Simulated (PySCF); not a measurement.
# C₂H₁₀BN: core binding energies at several levels of theory

How much do the core binding energies of C₂H₁₀BN (`C[BH2-][NH2+]C`) depend on the level of theory, and what does each level cost?

The runs use PySCF 2.14.0, with density-fitted response routines of our own; the level of theory stands in each step. All values are computed, except where a source is named. Atoms are numbered from 0 throughout.

**1. The molecule as given**

14 atoms, charge 0, multiplicity 1; geometry from: GFN2-xTB. The atoms were then displaced at random by about 0.01 Å, so the start is not that level's minimum.

Bonds of the start (Å): C0–B1 1.61, B1–N2 1.64, N2–C3 1.51, C0–H4 1.08, C0–H5 1.10, C0–H6 1.11, B1–H7 1.19, B1–H8 1.20, N2–H9 1.03, N2–H10 1.02, C3–H11 1.08, C3–H12 1.08, C3–H13 1.07.

**2. Optimising the geometry at PBE0-D3(BJ)/def2-SVP**

What the job is given:

```
{"job": {"xc": "PBE0", "basis": "def2-SVP", "d3": "d3bj", "grid": 1, "shake": 0.01, "kind": "geom"}, "charge": 0, "multiplicity": 1}
C     -1.954180     0.049520     0.091560
B     -0.547170     0.316460    -0.636520
N      0.551440    -0.243400     0.443400
C      1.997640    -0.129470     0.031100
H     -2.167790    -0.985040     0.291570
H     -2.077000     0.623130     1.026940
H     -2.779120     0.410000    -0.549240
H     -0.371850    -0.329490    -1.624080
H     -0.282580     1.480070    -0.771760
H      0.405600     0.281300     1.316450
H      0.312210    -1.213450     0.632420
H      2.198070     0.914840    -0.154510
H      2.070640    -0.674970    -0.901960
H      2.636950    -0.514570     0.796870
```

Started as:

```
$ OMP_NUM_THREADS=1 python probes_run.py task.json out
```

The driver reads the jobs from task.json and runs them one after another.

Standard output:

```text
step   0  E = -161.52159844  max force = 0.043271
step   1  E = -161.52594503  max force = 0.004569
step   2  E = -161.52615022  max force = 0.000860
step   3  E = -161.52619526  max force = 0.000654
step   4  E = -161.52624756  max force = 0.001126
step   5  E = -161.52627582  max force = 0.000727
step   6  E = -161.52629474  max force = 0.000557
step   7  E = -161.52629963  max force = 0.000259
optimisation converged
```

It took 21 s on 1 thread of Arm Neoverse V2, shared host; peak memory 0.44 GiB.

Relaxation path:

```
step  energy from step 0 (eV)  largest force component (eV/Å)
   0                   0.0000                          2.2251
   1                  -0.1183                          0.2349
   2                  -0.1239                          0.0442
   3                  -0.1251                          0.0336
   4                  -0.1265                          0.0579
   5                  -0.1273                          0.0374
   6                  -0.1278                          0.0286
   7                  -0.1279                          0.0133
```

Distances of close pairs at the start and the end, largest changes first:

```
  bond  before (Å)  after (Å)  change (Å)
 N2–C3       1.508      1.464      -0.044
 B1–H7       1.193      1.232      +0.039
 C0–H4       1.075      1.107      +0.031
C3–H13       1.069      1.100      +0.031
 B1–H8       1.201      1.232      +0.031
C3–H11       1.079      1.097      +0.018
C3–H12       1.083      1.097      +0.014
 N2–H9       1.029      1.022      -0.007
```

The end geometry stands in the next job.

```
                         at the end point                 value
  point group (found at 0.08 Å tolerance)                    Cs
rotational constants (GHz, main isotopes)  21.504, 3.511, 3.277
                        dipole moment (D)                  5.22
```

**3. Core holes by ΔSCF: SCAN, X2C**

What the job is given:

```
{"job": {"kind": "xps"}, "charge": 0, "multiplicity": 1}
C     -1.977411     0.160188     0.204012
B     -0.566175     0.322287    -0.558176
N      0.597145    -0.266773     0.434179
C      1.957704    -0.210147    -0.103891
H     -2.244919    -0.890055     0.427825
H     -2.038288     0.723379     1.154446
H     -2.787989     0.550739    -0.432585
H     -0.461566    -0.357756    -1.579676
H     -0.228068     1.490607    -0.752821
H      0.538846     0.252784     1.312277
H      0.344877    -1.229866     0.665177
H      2.192291     0.833687    -0.347070
H      1.988660    -0.788810    -1.035582
H      2.700123    -0.604841     0.605985
```

Level: delta-SCF UKS SCAN, pcX-2 on the ionised atom, pcseg-1 elsewhere, spin-free X2C.

Standard output:

```text
ground state, core basis on atom 0 (C), 137 functions
  cycle   1  E = -161.71085847  |g| = 5.42e-01
  cycle   2  E = -161.65693510  |g| = 7.05e-01
  cycle   3  E = -161.80046680  |g| = 5.95e-02
  cycle   4  E = -161.80123379  |g| = 2.67e-02
  cycle   5  E = -161.80140729  |g| = 6.74e-03
  cycle   6  E = -161.80141607  |g| = 2.21e-03
  cycle   7  E = -161.80141597  |g| = 9.51e-04
  cycle   8  E = -161.80141758  |g| = 2.12e-04
  E(ground) = -161.80861835 Eh
hole in C 1s of atom 0
  cycle   1  E = -150.62028081  |g| = 1.50e+00
  cycle   2  E = -150.14885391  |g| = 1.68e+00
  cycle   3  E = -151.14862221  |g| = 2.87e-01
  cycle   4  E = -151.17823568  |g| = 6.32e-02
  cycle   5  E = -151.17923675  |g| = 3.66e-02
  cycle   6  E = -151.17980175  |g| = 7.54e-03
  cycle   7  E = -151.17982566  |g| = 3.80e-03
  cycle   8  E = -151.17983270  |g| = 1.05e-03
  cycle   9  E = -151.17983429  |g| = 4.60e-04
  E(ion) = -151.18652122 Eh   <S^2> = 0.7668   hole on atom = 1.000   binding energy = 289.042 eV
ground state, core basis on atom 1 (B), 137 functions
  cycle   1  E = -161.79509983  |g| = 4.90e-02
  cycle   2  E = -161.79501956  |g| = 2.81e-02
  cycle   3  E = -161.79517196  |g| = 1.62e-02
  cycle   4  E = -161.79524840  |g| = 1.87e-03
  cycle   5  E = -161.79524877  |g| = 3.10e-04
  E(ground) = -161.80428405 Eh
hole in B 1s of atom 1
  cycle   1  E = -154.26207387  |g| = 1.17e+00
  cycle   2  E = -153.75230805  |g| = 1.44e+00
  cycle   3  E = -154.64296676  |g| = 2.54e-01
  cycle   4  E = -154.67018162  |g| = 1.18e-01
  cycle   5  E = -154.67599072  |g| = 3.11e-02
  cycle   6  E = -154.67638279  |g| = 9.39e-03
  cycle   7  E = -154.67642209  |g| = 5.85e-03
  cycle   8  E = -154.67644282  |g| = 1.52e-03
  cycle   9  E = -154.67644600  |g| = 6.91e-04
  cycle  10  E = -154.67644722  |g| = 2.90e-04
  E(ion) = -154.68675628 Eh   <S^2> = 0.7721   hole on atom = 1.000   binding energy = 193.678 eV
ground state, core basis on atom 2 (N), 137 functions
  cycle   1  E = -161.81463999  |g| = 7.24e-02
  cycle   2  E = -161.81464397  |g| = 1.05e-02
  cycle   3  E = -161.81463329  |g| = 1.21e-02
  cycle   4  E = -161.81467127  |g| = 1.22e-03
  cycle   5  E = -161.81467128  |g| = 3.27e-04
  E(ground) = -161.82023983 Eh
hole in N 1s of atom 2
  cycle   1  E = -146.15148179  |g| = 1.86e+00
  cycle   2  E = -145.34208159  |g| = 2.16e+00
  cycle   3  E = -146.77403463  |g| = 4.21e-01
  cycle   4  E = -146.83051868  |g| = 1.36e-01
  cycle   5  E = -146.83906565  |g| = 4.99e-02
  cycle   6  E = -146.84032415  |g| = 7.80e-03
  cycle   7  E = -146.84035567  |g| = 3.47e-03
  cycle   8  E = -146.84036344  |g| = 1.16e-03
  cycle   9  E = -146.84036398  |g| = 4.13e-04
  E(ion) = -146.84534370 Eh   <S^2> = 0.7656   hole on atom = 1.000   binding energy = 407.488 eV
ground state, core basis on atom 3 (C), 137 functions
  cycle   1  E = -161.80276044  |g| = 5.61e-02
  cycle   2  E = -161.80275180  |g| = 1.23e-02
  cycle   3  E = -161.80273799  |g| = 1.45e-02
  cycle   4  E = -161.80278758  |g| = 6.41e-04
  cycle   5  E = -161.80278765  |g| = 2.54e-04
  E(ground) = -161.80985772 Eh
hole in C 1s of atom 3
  cycle   1  E = -150.50378596  |g| = 1.50e+00
  cycle   2  E = -148.28125351  |g| = 2.45e+00
  cycle   3  E = -150.82952164  |g| = 6.56e-01
  cycle   4  E = -151.00625412  |g| = 3.24e-01
  cycle   5  E = -151.04945489  |g| = 9.88e-02
  cycle   6  E = -151.05270208  |g| = 3.29e-02
  cycle   7  E = -151.05327505  |g| = 7.84e-03
  cycle   8  E = -151.05331350  |g| = 3.23e-03
  cycle   9  E = -151.05332193  |g| = 1.62e-03
  cycle  10  E = -151.05332447  |g| = 5.31e-04
  cycle  11  E = -151.05332490  |g| = 1.19e-04
  E(ion) = -151.05945678 Eh   <S^2> = 0.7702   hole on atom = 1.000   binding energy = 292.533 eV
```

Wall time 18 s (1 thread of Arm Neoverse V2, shared host); peak memory 0.47 GiB.

Binding energies by hole, beside the orbital energy of the ground state; the difference holds orbital relaxation and, for a density functional, its self-interaction error:

```
     hole  stands for                       environment  ΔSCF (eV)  −ε (eV)   ⟨S²⟩
C1s on C0          C0         methyl carbon bonded to B     289.04    271.9  0.767
B1s on B1          B1         boron bonded to C, N, 2 H     193.68    178.0  0.772
N1s on N2          N2  donor nitrogen of a Lewis adduct     407.49    388.1  0.766
C1s on C3          C3         methyl carbon bonded to N     292.53    275.1  0.770
```

**4. X-ray photoelectron lines: B3LYP, X2C**

The job, as its differences from that of step 3:

```diff
@@ -1,2 +1,2 @@
-{"job": {"kind": "xps"}, "charge": 0, "multiplicity": 1}
+{"job": {"kind": "xps", "xc": "B3LYP"}, "charge": 0, "multiplicity": 1}
 C     -1.977411     0.160188     0.204012
```

With the program's defaults for keys left out, this is: delta-SCF UKS B3LYP, pcX-2 on the ionised atom, pcseg-1 elsewhere, spin-free X2C.

Standard output:

```text
ground state, core basis on atom 0 (C), 137 functions
  cycle   1  E = -161.83081481  |g| = 4.89e-01
  cycle   2  E = -161.80871733  |g| = 5.75e-01
  cycle   3  E = -161.90455912  |g| = 4.67e-02
  cycle   4  E = -161.90505139  |g| = 1.98e-02
  cycle   5  E = -161.90515340  |g| = 3.94e-03
  cycle   6  E = -161.90515665  |g| = 8.33e-04
  cycle   7  E = -161.90515728  |g| = 2.35e-04
  E(ground) = -161.90512764 Eh
hole in C 1s of atom 0
  cycle   1  E = -150.72735666  |g| = 1.51e+00
  cycle   2  E = -150.34546183  |g| = 1.63e+00
  cycle   3  E = -151.25681657  |g| = 2.39e-01
  cycle   4  E = -151.27868137  |g| = 4.32e-02
  cycle   5  E = -151.27930982  |g| = 2.21e-02
  cycle   6  E = -151.27952256  |g| = 3.22e-03
  cycle   7  E = -151.27952925  |g| = 1.79e-03
  cycle   8  E = -151.27953149  |g| = 6.01e-04
  cycle   9  E = -151.27953201  |g| = 1.37e-04
  E(ion) = -151.27946295 Eh   <S^2> = 0.7597   hole on atom = 1.000   binding energy = 289.139 eV
ground state, core basis on atom 1 (B), 137 functions
  cycle   1  E = -161.90131039  |g| = 3.22e-02
  cycle   2  E = -161.90132456  |g| = 6.78e-03
  cycle   3  E = -161.90132727  |g| = 5.48e-03
  cycle   4  E = -161.90133647  |g| = 5.09e-04
  cycle   5  E = -161.90133626  |g| = 1.74e-04
  E(ground) = -161.90107427 Eh
hole in B 1s of atom 1
  cycle   1  E = -154.35115800  |g| = 1.18e+00
  cycle   2  E = -154.02087278  |g| = 1.31e+00
  cycle   3  E = -154.74711081  |g| = 2.27e-01
  cycle   4  E = -154.76870763  |g| = 1.01e-01
  cycle   5  E = -154.77288775  |g| = 2.15e-02
  cycle   6  E = -154.77309282  |g| = 5.49e-03
  cycle   7  E = -154.77310822  |g| = 1.59e-03
  cycle   8  E = -154.77311047  |g| = 5.35e-04
  cycle   9  E = -154.77311158  |g| = 2.10e-04
  E(ion) = -154.77290452 Eh   <S^2> = 0.7593   hole on atom = 1.000   binding energy = 193.967 eV
ground state, core basis on atom 2 (N), 137 functions
  cycle   1  E = -161.91611918  |g| = 5.47e-02
  cycle   2  E = -161.91603295  |g| = 2.98e-02
  cycle   3  E = -161.91611763  |g| = 2.25e-02
  cycle   4  E = -161.91621857  |g| = 1.58e-03
  cycle   5  E = -161.91621846  |g| = 1.30e-04
  E(ground) = -161.91629390 Eh
hole in N 1s of atom 2
  cycle   1  E = -146.26225206  |g| = 1.87e+00
  cycle   2  E = -145.70322104  |g| = 2.05e+00
  cycle   3  E = -146.90945854  |g| = 3.17e-01
  cycle   4  E = -146.94186223  |g| = 7.43e-02
  cycle   5  E = -146.94407019  |g| = 2.75e-02
  cycle   6  E = -146.94444992  |g| = 3.74e-03
  cycle   7  E = -146.94445885  |g| = 1.65e-03
  cycle   8  E = -146.94446075  |g| = 5.81e-04
  cycle   9  E = -146.94446080  |g| = 1.77e-04
  E(ion) = -146.94458095 Eh   <S^2> = 0.7591   hole on atom = 1.000   binding energy = 407.401 eV
ground state, core basis on atom 3 (C), 137 functions
  cycle   1  E = -161.90621224  |g| = 4.59e-02
  cycle   2  E = -161.90613478  |g| = 2.96e-02
  cycle   3  E = -161.90625696  |g| = 1.64e-02
  cycle   4  E = -161.90631104  |g| = 1.93e-03
  cycle   5  E = -161.90631135  |g| = 1.66e-04
  E(ground) = -161.90626967 Eh
hole in C 1s of atom 3
  cycle   1  E = -150.60962447  |g| = 1.51e+00
  cycle   2  E = -149.33031441  |g| = 2.14e+00
  cycle   3  E = -151.03507950  |g| = 4.83e-01
  cycle   4  E = -151.12031107  |g| = 2.62e-01
  cycle   5  E = -151.15050183  |g| = 5.73e-02
  cycle   6  E = -151.15171674  |g| = 1.77e-02
  cycle   7  E = -151.15188142  |g| = 3.29e-03
  cycle   8  E = -151.15188881  |g| = 1.54e-03
  cycle   9  E = -151.15189036  |g| = 5.48e-04
  cycle  10  E = -151.15189066  |g| = 1.44e-04
  E(ion) = -151.15181063 Eh   <S^2> = 0.7604   hole on atom = 1.000   binding energy = 292.644 eV
```

It took 17 s on 1 thread of Arm Neoverse V2, shared host; peak memory 0.55 GiB.

The holes in one table. −ε is the ground-state orbital energy:

```
     hole  stands for                       environment  ΔSCF (eV)  −ε (eV)   ⟨S²⟩
C1s on C0          C0         methyl carbon bonded to B     289.14    275.3  0.760
B1s on B1          B1         boron bonded to C, N, 2 H     193.97    181.7  0.759
N1s on N2          N2  donor nitrogen of a Lewis adduct     407.40    391.8  0.759
C1s on C3          C3         methyl carbon bonded to N     292.64    278.5  0.760
```

**5. Core-electron binding energies: PBE0, X2C**

The job, as its differences from that of step 4:

```diff
@@ -1,2 +1,2 @@
-{"job": {"kind": "xps", "xc": "B3LYP"}, "charge": 0, "multiplicity": 1}
+{"job": {"kind": "xps", "xc": "PBE0"}, "charge": 0, "multiplicity": 1}
 C     -1.977411     0.160188     0.204012
```

Method: delta-SCF UKS PBE0, pcX-2 on the ionised atom, pcseg-1 elsewhere, spin-free X2C.

Standard output:

```text
ground state, core basis on atom 0 (C), 137 functions
  cycle   1  E = -161.62089405  |g| = 4.52e-01
  cycle   2  E = -161.61747967  |g| = 4.84e-01
  cycle   3  E = -161.68449382  |g| = 4.12e-02
  cycle   4  E = -161.68486267  |g| = 1.67e-02
  cycle   5  E = -161.68493490  |g| = 3.29e-03
  cycle   6  E = -161.68493704  |g| = 1.06e-03
  cycle   7  E = -161.68493679  |g| = 3.10e-04
  E(ground) = -161.68486584 Eh
hole in C 1s of atom 0
  cycle   1  E = -150.52790603  |g| = 1.51e+00
  cycle   2  E = -150.26525558  |g| = 1.52e+00
  cycle   3  E = -151.05906807  |g| = 2.27e-01
  cycle   4  E = -151.07912569  |g| = 3.88e-02
  cycle   5  E = -151.07966098  |g| = 1.87e-02
  cycle   6  E = -151.07981641  |g| = 3.15e-03
  cycle   7  E = -151.07982461  |g| = 1.76e-03
  cycle   8  E = -151.07982715  |g| = 6.52e-04
  cycle   9  E = -151.07982784  |g| = 1.32e-04
  E(ion) = -151.07972958 Eh   <S^2> = 0.7627   hole on atom = 1.000   binding energy = 288.580 eV
ground state, core basis on atom 1 (B), 137 functions
  cycle   1  E = -161.68069562  |g| = 4.49e-02
  cycle   2  E = -161.68070433  |g| = 7.83e-03
  cycle   3  E = -161.68070624  |g| = 7.39e-03
  cycle   4  E = -161.68072056  |g| = 7.91e-04
  cycle   5  E = -161.68071956  |g| = 1.38e-04
  E(ground) = -161.68047368 Eh
hole in B 1s of atom 1
  cycle   1  E = -154.15799711  |g| = 1.18e+00
  cycle   2  E = -153.93455631  |g| = 1.20e+00
  cycle   3  E = -154.55443597  |g| = 2.17e-01
  cycle   4  E = -154.57525842  |g| = 8.43e-02
  cycle   5  E = -154.57814826  |g| = 1.91e-02
  cycle   6  E = -154.57831398  |g| = 4.64e-03
  cycle   7  E = -154.57832665  |g| = 1.65e-03
  cycle   8  E = -154.57832947  |g| = 6.16e-04
  cycle   9  E = -154.57833039  |g| = 1.86e-04
  E(ion) = -154.57815140 Eh   <S^2> = 0.7638   hole on atom = 1.000   binding energy = 193.264 eV
ground state, core basis on atom 2 (N), 137 functions
  cycle   1  E = -161.69690934  |g| = 7.31e-02
  cycle   2  E = -161.69687024  |g| = 2.30e-02
  cycle   3  E = -161.69685627  |g| = 2.46e-02
  cycle   4  E = -161.69697612  |g| = 6.28e-04
  cycle   5  E = -161.69697564  |g| = 1.33e-04
  E(ground) = -161.69697090 Eh
hole in N 1s of atom 2
  cycle   1  E = -146.05785122  |g| = 1.87e+00
  cycle   2  E = -145.64103740  |g| = 1.92e+00
  cycle   3  E = -146.71006292  |g| = 2.99e-01
  cycle   4  E = -146.73943836  |g| = 6.10e-02
  cycle   5  E = -146.74092384  |g| = 2.12e-02
  cycle   6  E = -146.74115130  |g| = 3.45e-03
  cycle   7  E = -146.74115967  |g| = 1.60e-03
  cycle   8  E = -146.74116153  |g| = 6.08e-04
  cycle   9  E = -146.74116201  |g| = 1.53e-04
  E(ion) = -146.74122536 Eh   <S^2> = 0.7613   hole on atom = 1.000   binding energy = 406.967 eV
ground state, core basis on atom 3 (C), 137 functions
  cycle   1  E = -161.68612328  |g| = 6.14e-02
  cycle   2  E = -161.68604941  |g| = 3.05e-02
  cycle   3  E = -161.68613856  |g| = 2.19e-02
  cycle   4  E = -161.68623533  |g| = 1.41e-03
  cycle   5  E = -161.68623662  |g| = 1.22e-04
  E(ground) = -161.68614361 Eh
hole in C 1s of atom 3
  cycle   1  E = -150.41241325  |g| = 1.51e+00
  cycle   2  E = -149.60926792  |g| = 1.87e+00
  cycle   3  E = -150.87754283  |g| = 3.93e-01
  cycle   4  E = -150.93493392  |g| = 1.96e-01
  cycle   5  E = -150.95268323  |g| = 4.29e-02
  cycle   6  E = -150.95340947  |g| = 1.21e-02
  cycle   7  E = -150.95348648  |g| = 2.88e-03
  cycle   8  E = -150.95349352  |g| = 1.29e-03
  cycle   9  E = -150.95349509  |g| = 5.59e-04
  cycle  10  E = -150.95349581  |g| = 1.29e-04
  E(ion) = -150.95338785 Eh   <S^2> = 0.7635   hole on atom = 1.000   binding energy = 292.053 eV
```

Run time: 17 s. Hardware: 1 thread of Arm Neoverse V2, shared host; peak memory 0.55 GiB.

Binding energies by hole, beside the orbital energy of the ground state; the difference holds orbital relaxation and, for a density functional, its self-interaction error:

```
     hole  stands for                       environment  ΔSCF (eV)  −ε (eV)   ⟨S²⟩
C1s on C0          C0         methyl carbon bonded to B     288.58    276.6  0.763
B1s on B1          B1         boron bonded to C, N, 2 H     193.26    182.6  0.764
N1s on N2          N2  donor nitrogen of a Lewis adduct     406.97    393.7  0.761
C1s on C3          C3         methyl carbon bonded to N     292.05    279.8  0.764
```

**6. Core holes by ΔSCF: PBE, X2C**

The job, as its differences from that of step 5:

```diff
@@ -1,2 +1,2 @@
-{"job": {"kind": "xps", "xc": "PBE0"}, "charge": 0, "multiplicity": 1}
+{"job": {"kind": "xps", "xc": "PBE"}, "charge": 0, "multiplicity": 1}
 C     -1.977411     0.160188     0.204012
```

Method: delta-SCF UKS PBE, pcX-2 on the ionised atom, pcseg-1 elsewhere, spin-free X2C.

Standard output:

```text
ground state, core basis on atom 0 (C), 137 functions
  cycle   1  E = -161.54122450  |g| = 5.94e-01
  cycle   2  E = -161.39851225  |g| = 9.08e-01
  cycle   3  E = -161.65074330  |g| = 7.25e-02
  cycle   4  E = -161.65186278  |g| = 3.75e-02
  cycle   5  E = -161.65220853  |g| = 8.33e-03
  cycle   6  E = -161.65222449  |g| = 2.26e-03
  cycle   7  E = -161.65222560  |g| = 7.19e-04
  cycle   8  E = -161.65222617  |g| = 2.50e-04
  E(ground) = -161.65214536 Eh
hole in C 1s of atom 0
  cycle   1  E = -150.50546751  |g| = 1.52e+00
  cycle   2  E = -149.76064437  |g| = 1.89e+00
  cycle   3  E = -151.02040046  |g| = 3.06e-01
  cycle   4  E = -151.05596639  |g| = 8.13e-02
  cycle   5  E = -151.05815026  |g| = 4.31e-02
  cycle   6  E = -151.05894287  |g| = 6.15e-03
  cycle   7  E = -151.05895592  |g| = 3.04e-03
  cycle   8  E = -151.05896072  |g| = 4.94e-04
  E(ion) = -151.05884398 Eh   <S^2> = 0.7603   hole on atom = 1.000   binding energy = 288.258 eV
ground state, core basis on atom 1 (B), 137 functions
  cycle   1  E = -161.64809663  |g| = 5.55e-02
  cycle   2  E = -161.64810035  |g| = 8.38e-03
  cycle   3  E = -161.64809256  |g| = 9.66e-03
  cycle   4  E = -161.64811802  |g| = 1.35e-03
  cycle   5  E = -161.64811819  |g| = 4.52e-04
  E(ground) = -161.64779729 Eh
hole in B 1s of atom 1
  cycle   1  E = -154.13389335  |g| = 1.19e+00
  cycle   2  E = -153.37107049  |g| = 1.63e+00
  cycle   3  E = -154.51670385  |g| = 2.80e-01
  cycle   4  E = -154.54684656  |g| = 1.57e-01
  cycle   5  E = -154.55685842  |g| = 4.16e-02
  cycle   6  E = -154.55761103  |g| = 1.10e-02
  cycle   7  E = -154.55766560  |g| = 2.52e-03
  cycle   8  E = -154.55766856  |g| = 5.29e-04
  cycle   9  E = -154.55766930  |g| = 2.16e-04
  E(ion) = -154.55743554 Eh   <S^2> = 0.7619   hole on atom = 1.000   binding energy = 192.939 eV
ground state, core basis on atom 2 (N), 137 functions
  cycle   1  E = -161.66339917  |g| = 9.18e-02
  cycle   2  E = -161.66315890  |g| = 4.12e-02
  cycle   3  E = -161.66299155  |g| = 5.08e-02
  cycle   4  E = -161.66351892  |g| = 2.99e-03
  cycle   5  E = -161.66352210  |g| = 3.18e-04
  E(ground) = -161.66354534 Eh
hole in N 1s of atom 2
  cycle   1  E = -146.03714784  |g| = 1.88e+00
  cycle   2  E = -143.71405101  |g| = 2.85e+00
  cycle   3  E = -146.57783256  |g| = 5.08e-01
  cycle   4  E = -146.64472720  |g| = 3.68e-01
  cycle   5  E = -146.71642062  |g| = 9.50e-02
  cycle   6  E = -146.72069722  |g| = 9.84e-03
  cycle   7  E = -146.72074596  |g| = 4.29e-03
  cycle   8  E = -146.72075510  |g| = 1.57e-03
  cycle   9  E = -146.72075630  |g| = 4.34e-04
  E(ion) = -146.72085877 Eh   <S^2> = 0.7590   hole on atom = 1.000   binding energy = 406.611 eV
ground state, core basis on atom 3 (C), 137 functions
  cycle   1  E = -161.65322906  |g| = 7.51e-02
  cycle   2  E = -161.65298998  |g| = 4.24e-02
  cycle   3  E = -161.65302027  |g| = 4.04e-02
  cycle   4  E = -161.65335143  |g| = 3.47e-03
  cycle   5  E = -161.65335406  |g| = 3.83e-04
  E(ground) = -161.65326115 Eh
hole in C 1s of atom 3
  cycle   1  E = -150.39299623  |g| = 1.52e+00
  cycle   2  E = -146.25248999  |g| = 2.99e+00
  cycle   3  E = -150.63923710  |g| = 7.39e-01
  cycle   4  E = -150.84328085  |g| = 4.59e-01
  cycle   5  E = -150.92877473  |g| = 1.29e-01
  cycle   6  E = -150.93521691  |g| = 4.90e-02
  cycle   7  E = -150.93647631  |g| = 7.44e-03
  cycle   8  E = -150.93649760  |g| = 3.89e-03
  cycle   9  E = -150.93650659  |g| = 6.51e-04
  cycle  10  E = -150.93650653  |g| = 1.83e-04
  E(ion) = -150.93638083 Eh   <S^2> = 0.7613   hole on atom = 1.000   binding energy = 291.621 eV
```

Wall time 11 s (1 thread of Arm Neoverse V2, shared host); peak memory 0.55 GiB.

Binding energies by hole, beside the orbital energy of the ground state; the difference holds orbital relaxation and, for a density functional, its self-interaction error:

```
     hole  stands for                       environment  ΔSCF (eV)  −ε (eV)   ⟨S²⟩
C1s on C0          C0         methyl carbon bonded to B     288.26    267.4  0.760
B1s on B1          B1         boron bonded to C, N, 2 H     192.94    175.1  0.762
N1s on N2          N2  donor nitrogen of a Lewis adduct     406.61    382.8  0.759
C1s on C3          C3         methyl carbon bonded to N     291.62    270.5  0.761
```

(Part 1 of 2 ends here.)
